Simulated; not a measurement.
# ZrB3: which structure is lowest, part 2 of 4

2 trial structures of ZrB3 are relaxed, then compared.

DFT r2SCAN, scalar-relativistic, plane waves, PAW. Earlier steps stand in the parts before.

## (4) The relaxation (candidate A)


input.yaml reads:

```yaml
crystal:
  lattice:
    - [4.3929885021, 0.0, 0.0]
    - [0.0, 4.3929885021, 0.0]
    - [0.0, 0.0, 4.3929885021]
  atoms:
    - { symbol: Zr, position: [0.0, 0.0, 0.0] }
    - { symbol: Zr, position: [0.5, 0.5, 0.5] }
    - { symbol: B, position: [0.0, 0.5, 0.25] }
    - { symbol: B, position: [0.0, 0.5, 0.75] }
    - { symbol: B, position: [0.25, 0.0, 0.5] }
    - { symbol: B, position: [0.75, 0.0, 0.5] }
    - { symbol: B, position: [0.5, 0.75, 0.0] }
    - { symbol: B, position: [0.5, 0.25, 0.0] }
basis:
  ecutwfc: 500
kpoints:
  mp_grid: { grid: [8, 8, 8] }
hamiltonian:
  xc: r2scan
scf:
  occupations: { method: gaussian, width: 0.1 }
output:
  forces: true
  stress: true
  eigenvalues: true
relax:
  adjacent_minimum: "off"
  f_tol: 0.01
  max_steps: 80
  cell: { stress_tol: 0.05 }
```

Command:

```sh
$ dft run input.yaml --threads 1 --pin off --max-ram 2560MiB --backend cpu --events-out ev --progress --plain --runs-dir out
```

The log of the run:

```text
Warning: RAYON_NUM_THREADS=1 ignored (pool sized by the plan → 1); use --threads N
Engine: dft, x86_64-unknown-linux-gnu
Pseudopotentials: kind: paw
Pseudopotential: Zr, paw, valence charge 12, recommended cutoff 500 eV (meta_gga), Zr.paw
Pseudopotential: B, paw, valence charge 3, recommended cutoff 500 eV (meta_gga), B.paw
Functional definition: r2SCAN
  parameter k0 = 0.174
  parameter k1 = 0.065
  parameter a1 = 4.9479
  exchange = r2scan_x(k0 = k0, k1 = k1, a1 = a1)
  correlation = r2scan_c
Crystal: 8 atoms, lattice volume = 84.777 Å³
Basis set: ecut = 500 eV, 2109 PW (Γ), exchange–correlation on 144×144×144 points (64 copies of the dense FFT grid, shifted against one another)
Bands: 29, of which v1, the nominal top of the filled ones, is band 21 counted from 1 (20 counted from 0)
Symmetry: 48 space group operations
Space group: Pm-3n (ITA 223), of the structure as read, at distance tolerance 4.4e-5 Å
k-points: 35 of 512
Non-local potential: Zr, projectors of the file, l = 0: 3, l = 1: 2, l = 2: 2, l = 3: 2
Non-local potential: B, projectors of the file, l = 0: 2, l = 1: 2, l = 2: 1
PAW form: soft (Blöchl's): semilocal exchange-correlation on the pseudo side does not see the compensation charge
PAW frozen core: Zr, regenerated for the run's functional (the file was generated under x = pbe(κ = 0.804, μ = 0.2195149727645171), c = pbe(β = 0.06672455060314922))
PAW frozen core: B, regenerated for the run's functional (the file was generated under x = pbe(κ = 0.804, μ = 0.2195149727645171), c = pbe(β = 0.06672455060314922))
PAW one-centre angular grid: Zr, 590 points (default); XC on 160 Gauss nodes
PAW one-centre angular grid: B, 302 points (default); XC on 160 Gauss nodes
Initial density: superposition of atomic densities (neutral atoms: chi_scale 0, normalization atom), corrected by the library's trained network
Initial wavefunctions: pseudopotential atomic-orbital guess
Functional: x = r2scan, c = r2scan; τ floored in thin density (d = 2e-4 eV/Å³)
SCF iter   1: F=—  HF=-9321.416756 eV  |F-HF|=—  |Δ(HF+E_count)|=         —  Δρ=6.97e-3  dr2=2.16e-2  dr2_τ=2.70e-1  ethr=1.77e-3  ⟨swp⟩=4.5  Hψ=4386  notcnv=0  defer=14
preconditioner: auto → Kerker (q_TF=auto, 2.427 Å⁻¹)  [metal: Δε(μ)=0.057 eV  Ē_g=7.122 eV  σ=0.100 eV  W_gap=0.30  n_scr=18 (ndim 8)  ℏωp=20.6 eV  f_vac=0.000  D(μ)=3.01/eV (n_scr^D=26)]
SCF iter   2: F=—  HF=-9321.628220 eV  |F-HF|=—  |Δ(HF+E_count)|=   2.11e-1  Δρ=5.14e-3  dr2=1.34e-2  dr2_τ=3.67e-4  ethr=5.15e-5  ⟨swp⟩=2.0  Hψ=2225  notcnv=0  defer=85
SCF iter   3: F=—  HF=-9321.636597 eV  |F-HF|=—  |Δ(HF+E_count)|=   8.38e-3  Δρ=7.67e-4  dr2=6.98e-4  dr2_τ=4.42e-4  ethr=3.19e-5  ⟨swp⟩=2.0  Hψ=1592  notcnv=0  defer=85
SCF iter   4: F=—  HF=-9321.637038 eV  |F-HF|=—  |Δ(HF+E_count)|=   4.41e-4  Δρ=4.03e-4  dr2=1.75e-4  dr2_τ=5.68e-6  ethr=1.66e-6  ⟨swp⟩=2.4  Hψ=1470  notcnv=0  defer=85
SCF iter   5: F=—  HF=-9321.637056 eV  |F-HF|=—  |Δ(HF+E_count)|=   1.75e-5  Δρ=6.57e-5  dr2=2.10e-6  dr2_τ=1.05e-7  ethr=4.17e-7  ⟨swp⟩=2.4  Hψ=1531  notcnv=0  defer=85
SCF iter   6: F=—  HF=-9321.637061 eV  |F-HF|=—  |Δ(HF+E_count)|=   4.89e-6  Δρ=1.75e-5  dr2=4.39e-7  dr2_τ=2.79e-8  ethr=5.00e-9  ⟨swp⟩=2.1  Hψ=1460  notcnv=0  defer=85
SCF iter   7: F=-9321.637061 eV  HF=-9321.637061 eV  |F-HF|=6.14e-9  |Δ(HF+E_count)|=   1.69e-8  Δρ=5.23e-6  dr2=1.94e-8  dr2_τ=5.31e-10  ethr=2.38e-10  ⟨swp⟩=8.5  Hψ=4176  notcnv=0
SCF 1 converged in 7 iterations: F = -9321.637061 eV  dr2 = 1.94e-8
relax step   1: F+E_penalty+E_count = -9321.63706054 eV  Δ(F+E_penalty+E_count) = +0.000e0 eV  max|allowed force component| = 1.129e-16 eV/Å  Δτ_max = 0.0000 Å  P = +0.780 GPa  Ω = 84.777 Å³  (7 SCF iters, dr2 threshold 1.00e-7 eV, accepted)
Crystal: 8 atoms, lattice volume = 85.304 Å³
Initial density: handed on by an earlier stage of this run
Initial wavefunctions: those handed on with the density
iter 1 solved again at ethr=2.00e-7 eV; its pass at ethr=3.10e-3 eV (dr2=8.42e-5 eV) is discarded
SCF iter   1: F=—  HF=-9321.636062 eV  |F-HF|=—  |Δ(HF+E_count)|=         —  Δρ=2.64e-4  dr2=8.55e-5  dr2_τ=9.56e-4  ethr=2.00e-7  ⟨swp⟩=2.0  Hψ=5076  notcnv=0
preconditioner: auto → Kerker (q_TF=auto, 2.424 Å⁻¹)  [metal: Δε(μ)=0.006 eV  Ē_g=7.066 eV  σ=0.100 eV  W_gap=0.04  n_scr=18 (ndim 8)  ℏωp=20.5 eV  f_vac=0.000  D(μ)=3.28/eV (n_scr^D=26)]
SCF iter   2: F=—  HF=-9321.637648 eV  |F-HF|=—  |Δ(HF+E_count)|=   1.59e-3  Δρ=1.71e-4  dr2=1.80e-5  dr2_τ=3.41e-6  ethr=2.00e-7  ⟨swp⟩=2.0  Hψ=1760  notcnv=0
SCF iter   3: F=—  HF=-9321.637655 eV  |F-HF|=—  |Δ(HF+E_count)|=   7.09e-6  Δρ=1.04e-4  dr2=7.03e-6  dr2_τ=1.58e-7  ethr=4.28e-8  ⟨swp⟩=1.0  Hψ=1015  notcnv=0
SCF iter   4: F=-9321.637658 eV  HF=-9321.637658 eV  |F-HF|=1.17e-7  |Δ(HF+E_count)|=   3.21e-6  Δρ=1.15e-5  dr2=8.81e-8  dr2_τ=3.03e-9  ethr=1.90e-9  ⟨swp⟩=3.2  Hψ=4049  notcnv=0
SCF 2 converged in 4 iterations: F = -9321.637658 eV  dr2 = 8.81e-8
relax step   2: F+E_penalty+E_count = -9321.63765831 eV  Δ(F+E_penalty+E_count) = -5.978e-4 eV  max|allowed force component| = 1.006e-16 eV/Å  Δτ_max = 0.0000 Å  P = -0.271 GPa  Ω = 85.304 Å³  energy of the carried Pulay correction = -2.318e-4 eV  (4 SCF iters, dr2 threshold 8.00e-7 eV, accepted)
Crystal: 8 atoms, lattice volume = 85.168 Å³
iter 1 solved again at ethr=1.26e-8 eV; its pass at ethr=3.10e-3 eV (dr2=5.30e-6 eV) is discarded
SCF iter   1: F=—  HF=-9321.637730 eV  |F-HF|=—  |Δ(HF+E_count)|=         —  Δρ=6.60e-5  dr2=5.31e-6  dr2_τ=6.37e-5  ethr=1.26e-8  ⟨swp⟩=2.0  Hψ=4987  notcnv=0
preconditioner: auto → Kerker (q_TF=auto, 2.425 Å⁻¹)  [metal: Δε(μ)=0.010 eV  Ē_g=7.075 eV  σ=0.100 eV  W_gap=0.06  n_scr=18 (ndim 8)  ℏωp=20.5 eV  f_vac=0.000  D(μ)=3.22/eV (n_scr^D=26)]
SCF iter   2: F=—  HF=-9321.637834 eV  |F-HF|=—  |Δ(HF+E_count)|=   1.04e-4  Δρ=3.89e-5  dr2=8.61e-7  dr2_τ=2.31e-7  ethr=1.26e-8  ⟨swp⟩=2.0  Hψ=1757  notcnv=0
SCF iter   3: F=—  HF=-9321.637834 eV  |F-HF|=—  |Δ(HF+E_count)|=   3.23e-7  Δρ=2.33e-5  dr2=3.28e-7  dr2_τ=1.04e-8  ethr=4.37e-10  ⟨swp⟩=5.0  Hψ=3973  notcnv=0
SCF iter   4: F=-9321.637834 eV  HF=-9321.637834 eV  |F-HF|=6.04e-9  |Δ(HF+E_count)|=   1.02e-7  Δρ=3.11e-6  dr2=6.67e-9  dr2_τ=1.99e-10  ethr=4.37e-10  ⟨swp⟩=4.5  Hψ=3432  notcnv=0
SCF 3 converged in 4 iterations: F = -9321.637834 eV  dr2 = 6.67e-9
relax step   3: F+E_penalty+E_count = -9321.63783414 eV  Δ(F+E_penalty+E_count) = -1.758e-4 eV  max|allowed force component| = 2.824e-16 eV/Å  Δτ_max = 0.0000 Å  P = -0.001 GPa  Ω = 85.168 Å³  energy of the carried Pulay correction = -1.719e-4 eV  (4 SCF iters, dr2 threshold 1.84e-7 eV, accepted)
Initial wavefunctions: pseudopotential atomic-orbital guess (no wavefunctions were taken with the density)
iter 1 solved again at ethr=1.40e-8 eV; its pass at ethr=3.10e-3 eV (dr2=5.87e-6 eV) is discarded
SCF iter   1: F=—  HF=-9321.638030 eV  |F-HF|=—  |Δ(HF+E_count)|=         —  Δρ=1.28e-5  dr2=2.06e-8  dr2_τ=1.46e-7  ethr=1.40e-8  ⟨swp⟩=3.1  Hψ=7257  notcnv=0
preconditioner: auto → Kerker (q_TF=auto, 2.425 Å⁻¹)  [metal: Δε(μ)=0.010 eV  Ē_g=7.075 eV  σ=0.100 eV  W_gap=0.05  n_scr=18 (ndim 8)  ℏωp=20.5 eV  f_vac=0.000  D(μ)=3.23/eV (n_scr^D=26)]
SCF iter   2: F=—  HF=-9321.638031 eV  |F-HF|=—  |Δ(HF+E_count)|=   1.33e-6  Δρ=7.32e-6  dr2=7.95e-9  dr2_τ=5.70e-9  ethr=4.90e-11  ⟨swp⟩=2.0  Hψ=1744  notcnv=0
SCF iter   3: F=—  HF=-9321.638031 eV  |F-HF|=—  |Δ(HF+E_count)|=   1.22e-8  Δρ=7.57e-7  dr2=2.59e-10  dr2_τ=1.48e-10  ethr=1.89e-11  ⟨swp⟩=2.1  Hψ=1689  notcnv=0
SCF iter   4: F=-9321.638031 eV  HF=-9321.638031 eV  |F-HF|=4.73e-11  |Δ(HF+E_count)|=  1.62e-10  Δρ=3.80e-7  dr2=7.85e-11  dr2_τ=6.76e-12  ethr=1.00e-12  ⟨swp⟩=4.9  Hψ=3674  notcnv=0
SCF 4 converged in 4 iterations: F = -9321.638031 eV  dr2 = 7.85e-11
relax step   4: F+E_penalty+E_count = -9321.63803147 eV  Δ(F+E_penalty+E_count) = -1.973e-4 eV  max|allowed force component| = 3.923e-16 eV/Å  Δτ_max = 0.0000 Å  P = -0.000 GPa  Ω = 85.168 Å³  stress off target by 4.58e-4 GPa  SCF on the basis re-selected at this cell (its energy is not comparable with the rows above)  (4 SCF iters)
basis re-selected at this cell: Δ(F+E_penalty+E_count) = -1.973e-4 eV, ΔP = +0.001 GPa vs the last step (what re-selecting the basis moved, of the pressure what is left beyond the Pulay correction that the steps carried, after the strain that the cell walked since its last selection, with what the two solves' SCF thresholds leave and, on support functions, any second-order correction that the steps lacked; it is no measure of the basis error at this ecutwfc). This SCF's stress stands 4.58e-4 GPa from its target on what of the cell is left free (relax.cell.stress_tol is 5.00e-2 GPa) and its largest allowed force component is 3.92e-16 eV/Å (relax.f_tol is 1.00e-2 eV/Å): within both
SCF converged after 4 iterations
Free energy (F): -9321.638031 eV
Harris-Foulkes:  -9321.638031 eV  (|F-HF|=4.73e-11)
Internal energy: -9321.621873 eV  (E = F + TS)
E sigma→0 (E₀):  -9321.629952 eV
Entropy (-TS):   -0.016158 eV (-2.020 meV/atom)
Fermi energy:    12.248871 eV
--- Per-component energies (eV) ---
  E_band       = -114.835146
  E_kinetic    = 929.840912
  E_local      = -1339.133254  (includes V_loc(G=0)·N_el)
  E_nonlocal   = 232.196757
  E_hartree    = 432.054766
  E_xc         = -492.817571
  E_vxc        = -660.935670  (∫ρ·V_xc dr)
  E_paw        = -6421.036883  (= ΣΔE_a)
  E_vpaw       = -177.549785  (= ΣTr[D̂ρ^β])
  E_aug_tail   = 0.000016  (compensation charges beyond the density's cutoff)
  E_vtau       = 36.636570  (kinetic-family band-sum trace: ∫τ·v_τ [+ j·A + Jᵃ·Aᵃ] dr)
  E_ewald      = -2662.286481
  E_core_change = -0.440136  (= ΣΔE_core)
  E_smearing   = -0.016158  (= −TS)
  E_closure    = 0.000000  (closes the sum)
  Σ components = -9321.638031   (vs F -9321.638031, Δ=0.00e0)
--- Forces (eV/Å), atoms counted from 1 ---
  atom   1  Zr     0.00000000     0.00000000    -0.00000000
  atom   2  Zr    -0.00000000     0.00000000    -0.00000000
  atom   3  B     -0.00000000     0.00000000    -0.00000000
  atom   4  B      0.00000000    -0.00000000     0.00000000
  atom   5  B      0.00000000    -0.00000000     0.00000000
  atom   6  B     -0.00000000     0.00000000    -0.00000000
  atom   7  B     -0.00000000     0.00000000     0.00000000
  atom   8  B      0.00000000     0.00000000    -0.00000000
  max |Σ_I F_I| component: 1.55e-16 eV/Å
--- Stress (GPa, compression-positive) ---
       -0.000458      -0.000000      -0.000000
       -0.000000      -0.000458      -0.000000
       -0.000000      -0.000000      -0.000458
  P = ⅓ Tr σ = -0.0005 GPa (-0.005 kbar)
--- Band table (eV; the first three rows and the last of 35) ---
  k-point 0: bands = ["-36.8422", "-36.8098", "-14.4834", "-14.4834", "-14.4834", "-14.2986", "-14.2986", "-14.2986", "0.0247", "4.0458", "4.0458", "8.0871", "8.0871", "8.0871", "8.8796", "8.8796", "9.8450", "9.8450", "9.8450", "10.3997", "12.4079", "12.4079", "12.4079", "13.7377", "13.7377", "13.7377", "16.3031", "16.3031", "16.3031"]
  k-point 1: bands = ["-36.8408", "-36.8109", "-14.4843", "-14.4761", "-14.4761", "-14.3140", "-14.3053", "-14.3053", "0.1661", "3.9542", "4.1447", "7.8642", "8.0578", "8.0578", "8.3892", "9.0211", "9.5375", "9.5375", "9.9457", "10.8514", "12.8927", "12.8927", "13.0495", "13.4942", "13.9039", "13.9039", "15.3017", "16.3176", "16.3176"]
  k-point 2: bands = ["-36.8369", "-36.8140", "-14.4835", "-14.4553", "-14.4553", "-14.3538", "-14.3245", "-14.3245", "0.5754", "3.5661", "4.4398", "7.3756", "7.9055", "8.0018", "8.0018", "8.9997", "8.9997", "9.4169", "10.2438", "11.5267", "12.8814", "13.5174", "13.8779", "13.8779", "14.3831", "14.3831", "14.4229", "16.3610", "16.3610"]
  k-point 34: bands = ["-36.8227", "-36.8227", "-14.4376", "-14.4376", "-14.4376", "-14.4376", "-14.4376", "-14.4376", "4.7094", "4.7094", "4.7094", "4.7094", "4.7094", "4.7094", "8.2064", "8.2064", "12.2151", "12.2151", "12.2151", "12.2151", "14.0468", "14.0468", "14.0468", "14.0468", "14.0468", "14.0468", "16.0756", "16.0756", "16.0756"]
--- Relaxed structure (3 steps of the walk, 3 accepted, 1 SCFs on fresh bases) ---
  F+E_penalty+E_count = -9321.63803147 eV   max|allowed force component| = 3.923e-16 eV/Å   (the final SCF, on the basis selected at the relaxed cell)
  cell:  # Å, volume = 85.1677 Å³
    - [4.399719697711356, 5.216060266048763e-35, -9.62964972193618e-35]
    - [-1.2037062152420224e-35, 4.399719697711356, 0.0]
    - [-9.62964972193618e-35, 0.0, 4.399719697711356]
  atoms:
    - { symbol: Zr, position: [1.1005916880754143e-34, -6.621817210412239e-36, 1.495617335455179e-35] }
    - { symbol: Zr, position: [0.5, 0.5, 0.5] }
    - { symbol: B, position: [-1.4750668682504513e-34, 0.5, 0.25] }
    - { symbol: B, position: [-2.8816321791518105e-34, 0.5, 0.7500000000000001] }
    - { symbol: B, position: [0.25, 9.110707127429259e-35, 0.5] }
    - { symbol: B, position: [0.7500000000000001, -7.329666636352862e-35, 0.5] }
    - { symbol: B, position: [0.5, 0.7500000000000001, 3.425077867454618e-37] }
    - { symbol: B, position: [0.5, 0.25, -1.4271157781060868e-35] }
```

Run time: 91 s. Hardware: 1 thread of an x86-64 CPU, shared host; peak memory 0.63 GiB.

The steps of the relaxation:

| step | E - E(step 1) (eV/cell) | largest force component (eV/Å) | pressure (GPa) | volume (Å³) |
| --- | --- | --- | --- | --- |
| 1 | 0.0000 | 0.0000 | 0.78 | 84.78 |
| 2 | -0.0006 | 0.0000 | -0.27 | 85.30 |
| 3 | -0.0008 | 0.0000 | 0.00 | 85.17 |
| 4 | -0.0010 | 0.0000 | 0.00 | 85.17 |

Step 1 is the start. Step 4 repeats the geometry before it on a plane-wave basis chosen anew for that cell, so its energy need not be comparable with the rows above.

|  | before | after | change |
| --- | --- | --- | --- |
| a (Å) | 4.393 | 4.400 | +0.2 % |
| b (Å) | 4.393 | 4.400 | +0.2 % |
| c (Å) | 4.393 | 4.400 | +0.2 % |
| volume (Å³/atom) | 10.60 | 10.65 | +0.5 % |
| shortest distance (Å) | 2.196 | 2.200 | +0.2 % |
| space group (0.01 Å) | Pm-3n | Pm-3n | same |

Forces and stress were held to the start's 48 operations: a distortion of lower symmetry was not tested.

## (5) The same system, input altered

Changes to input.yaml since step 4:

```diff
@@ -2,5 +2,5 @@
   lattice:
-    - [4.3929885021, 0.0, 0.0]
-    - [0.0, 4.3929885021, 0.0]
-    - [0.0, 0.0, 4.3929885021]
+    - [4.3997196977, 0.0, 0.0]
+    - [0.0, 4.3997196977, 0.0]
+    - [0.0, 0.0, 4.3997196977]
   atoms:
@@ -21,11 +21,7 @@
 scf:
-  occupations: { method: gaussian, width: 0.1 }
+  occupations: { method: fermi_dirac, width: 1.0 }
+  max_iter: 75
 output:
   forces: true
+  eigenvalues: true
   stress: true
-  eigenvalues: true
-relax:
-  adjacent_minimum: "off"
-  f_tol: 0.01
-  max_steps: 80
-  cell: { stress_tol: 0.05 }
```

Command:

```sh
$ dft run input.yaml --threads 1 --pin off --max-ram 2560MiB --backend cpu --events-out ev --progress --plain --runs-dir out
```

The log of the run, shortened:

```text
Warning: RAYON_NUM_THREADS=1 ignored (pool sized by the plan → 1); use --threads N
band count auto-derived: 40 (N_el = 42.0; filled up to band 21; 29 by the electrons, moments and atoms)
[...]
[... 4 set-up lines as earlier in the session ...]
[...]
  atom   5  B      0.00000000    -0.00000000     0.00000000
  atom   6  B     -0.00000000     0.00000000    -0.00000000
  atom   7  B     -0.00000000    -0.00000000     0.00000000
  atom   8  B      0.00000000     0.00000000     0.00000000
[...]
--- Stress (GPa, compression-positive) ---
        9.739262       0.000000       0.000000
        0.000000       9.739262       0.000000
        0.000000       0.000000       9.739262
  P = ⅓ Tr σ = 9.7393 GPa (97.393 kbar)
--- Band table (eV; the first three rows and the last of 35) ---
[...]
```

Wall time 30 s (1 thread of an x86-64 CPU, shared host); peak memory 0.62 GiB.

## (6) Can this result be trusted?

The run converged and reported no error. That alone doesn't make the input a sound one.

Look at the input: scf.occupations.method is fermi_dirac; scf.occupations.width is 1.0. Occupations are smeared over electronvolts, wider than many features of the bands. A Fermi-Dirac width of 1 eV is an electron temperature of 11600 K.

The way back: set scf.occupations.method to gaussian and scf.occupations.width to 0.1.

| run | ending | energy change | pressure (GPa) | gap (eV) | force (eV/Å) | cycles | time |
| --- | --- | --- | --- | --- | --- | --- | --- |
| step 4 | converged | 0 | 0.0 | 0.00 | 0.00 | - | 91 s |
| altered | converged | +26.1 meV/atom (σ→0) | 9.7 | 0.00 | 0.00 | 7 | 30 s |

Changing the smearing moves the energy by +26.1 meV/atom (σ→0 values), and the pressure goes from 0.0 to 9.7 GPa.

## (7) Candidate B: Na3As type (P6_3/mmc, No. 194)

It takes space group P6_3/mmc (No. 194, hexagonal). Conventional cell: a = 3.793 Å, b = 3.793 Å, c = 6.626 Å, α = 90.00°, β = 90.00°, γ = 120.00°. Zr (site symmetry -6m2) is surrounded by 11 B at 2.19 to 2.45 Å. B (site symmetry -6m2) has 3 Zr at 2.19 Å as nearest neighbours. 

```cif
data_structure
_symmetry_space_group_name_H-M 'P 1'
_symmetry_Int_Tables_number 1
_cell_length_a 3.7928
_cell_length_b 3.7928
_cell_length_c 6.6261
_cell_angle_alpha 90.000
_cell_angle_beta 90.000
_cell_angle_gamma 120.000
_cell_volume 82.55
loop_
_atom_site_label
_atom_site_type_symbol
_atom_site_fract_x
_atom_site_fract_y
_atom_site_fract_z
_atom_site_occupancy
Zr1 Zr 0.33333 0.66667 0.25000 1
Zr2 Zr 0.66667 0.33333 0.75000 1
B1 B 0.00000 0.00000 0.25000 1
B2 B 0.00000 0.00000 0.75000 1
B3 B 0.33333 0.66667 0.58330 1
B4 B 0.66667 0.33333 0.08330 1
B5 B 0.33333 0.66667 0.91670 1
B6 B 0.66667 0.33333 0.41670 1
```

## (8) Probe: one point at the start (candidate B)

input.yaml reads:

```yaml
crystal:
  lattice:
    - [3.7927994958, 0.0, 0.0]
    - [-1.8963997479, 3.2846607149, 0.0]
    - [0.0, 0.0, 6.6261143715]
  atoms:
    - { symbol: Zr, position: [0.3333333333, 0.6666666667, 0.25] }
    - { symbol: Zr, position: [0.6666666667, 0.3333333333, 0.75] }
    - { symbol: B, position: [0.0, 0.0, 0.25] }
    - { symbol: B, position: [0.0, 0.0, 0.75] }
    - { symbol: B, position: [0.3333333333, 0.6666666667, 0.5833] }
    - { symbol: B, position: [0.6666666667, 0.3333333333, 0.0833] }
    - { symbol: B, position: [0.3333333333, 0.6666666667, 0.9167] }
    - { symbol: B, position: [0.6666666667, 0.3333333333, 0.4167] }
basis:
  ecutwfc: 500
kpoints:
  mp_grid: { grid: [6, 6, 4] }
hamiltonian:
  xc: r2scan
scf:
  occupations: { method: gaussian, width: 0.1 }
  lower_state_search: "off"
output:
  forces: true
  stress: true
  eigenvalues: true
```

Command:

```sh
$ dft run input.yaml --threads 1 --pin off --max-ram 2560MiB --backend cpu --events-out ev --progress --plain --runs-dir out
```

The log of the run, shortened:

```text
Warning: RAYON_NUM_THREADS=1 ignored (pool sized by the plan → 1); use --threads N
[...]
[... 4 set-up lines as earlier in the session ...]
[...]
Crystal: 8 atoms, lattice volume = 82.549 Å³
[...]
  atom   5  B      0.00000000    -0.00000000     1.53068458
  atom   6  B     -0.00000000     0.00000000     1.53068458
  atom   7  B      0.00000000    -0.00000000    -1.53068458
  atom   8  B     -0.00000000     0.00000000    -1.53068458
[...]
--- Stress (GPa, compression-positive) ---
       14.238805       0.000000      -0.000000
        0.000000      14.238805       0.000000
       -0.000000       0.000000      36.146075
  P = ⅓ Tr σ = 21.5412 GPa (215.412 kbar)
--- Band table (eV; the first three rows and the last of 21) ---
[...]
```

Run time: 18 s. Hardware: 1 thread of an x86-64 CPU, shared host; peak memory 0.58 GiB.

The probe gives pressure 21.5 GPa, largest force 1.53 eV/Å, gap on this mesh none (metal). Stress or forces are large, so a loose relaxation on a coarse mesh comes first.

(Part 2 of 4 ends here.)
